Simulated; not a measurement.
# Cu4W: from a guess to a relaxed structure, part 4 of 4

Where does this trial cell of Cu4W go when cell and atoms are let free?

DFT PBE, scalar-relativistic, plane waves, PAW. The steps go on from the part before.

### 6 Changed: xc lda, ecutwfc left out

input.yaml

```yaml
crystal:
  lattice:
    - [3.7314005593, 0.0, 0.0]
    - [-1.8657002797, 3.2314876761, 0.0]
    - [0.0, 0.0, 7.4507703849]
  atoms:
    - { symbol: Cu, position: [0.0, 0.0, 0.6752262555] }
    - { symbol: Cu, position: [0.0, 0.0, 0.3247737445] }
    - { symbol: Cu, position: [0.3333333333, 0.6666666667, 0.5] }
    - { symbol: Cu, position: [0.6666666667, 0.3333333333, 0.5] }
    - { symbol: W, position: [0.0, 0.0, 0.0] }
kpoints:
  mp_grid: { grid: [12, 12, 6] }
hamiltonian:
  xc: lda
scf:
  occupations: { method: gaussian, width: 0.1 }
output:
  forces: true
  eigenvalues: true
  stress: true
```

Started as:

```console
dft run input.yaml --threads 1 --pin off --max-ram 2560MiB --backend cpu --events-out ev --progress --plain --runs-dir out
```

Output, shortened:

```text
Warning: RAYON_NUM_THREADS=1 ignored (pool sized by the plan → 1); use --threads N
[...]
Pseudopotentials: kind: paw
Pseudopotential: Cu, paw, valence charge 19, recommended cutoff 420 eV (normal), Cu.paw
Pseudopotential: W, paw, valence charge 14, recommended cutoff 420 eV (normal), W.paw
Functional definition: SPW92
[...]
Crystal: 5 atoms, lattice volume = 89.841 Å³
Basis set: ecut = 420 eV, 1765 PW (Γ)
[...]
  atom   2  Cu     0.00000000     0.00000000     0.27944605
  atom   3  Cu     0.00000000     0.00000000     0.00000000
  atom   4  Cu    -0.00000000    -0.00000000     0.00000000
  atom   5  W      0.00000000    -0.00000000     0.00000000
[...]
--- Stress (GPa, compression-positive) ---
       -8.350256       0.000000       0.000000
        0.000000      -8.350256       0.000000
        0.000000       0.000000      -9.144418
  P = ⅓ Tr σ = -8.6150 GPa (-86.150 kbar)
--- Band table (eV; the first three rows and the last of 76) ---
[...]
```

Wall time 9.3 s (1 thread of Intel Xeon 6975P-C (Granite Rapids), shared host); peak memory 0.55 GiB.

```csv
run,ending,energy change,pressure (GPa),gap (eV),force (eV/Å),cycles,time
step 5,converged,-,0.0,0.00,0.00,-,57 s
variant,converged,not comparable,-8.6,0.00,0.28,9,9.3 s
```

After a change of functional the difference of the totals has no physical meaning; the pressure goes from 0.0 to -8.6 GPa and the largest force goes from 0.00 to 0.28 eV/Å. At this fixed cell a lower pressure means that this functional prefers a smaller volume than the reference.

### 7 Summary of results

What follows sums up all 4 parts. Changes of volume or cell count from the first structure of part 1.

| quantity | value |
| --- | --- |
| symmetry at the end (tolerance 0.05 Å) | space group P6/mmm (No. 191) |
| conventional cell | a = 3.731 Å, b = 3.731 Å, c = 7.451 Å, α = 90.00°, β = 90.00°, γ = 120.00° |
| volume | 17.97 Å³/atom |
| energy over the elements | +1.56 eV/atom |
| gap on the mesh | none (metal) |

**Reading.** The space group P6/mmm (No. 191) is kept, and the volume per atom grows by 9.1 % from the first guess. The formation energy is positive, so the separate elements lie lower. No finished test with a distortion of lower symmetry is shown, so the end may be a saddle point. The runs treat W without spin-orbit coupling.
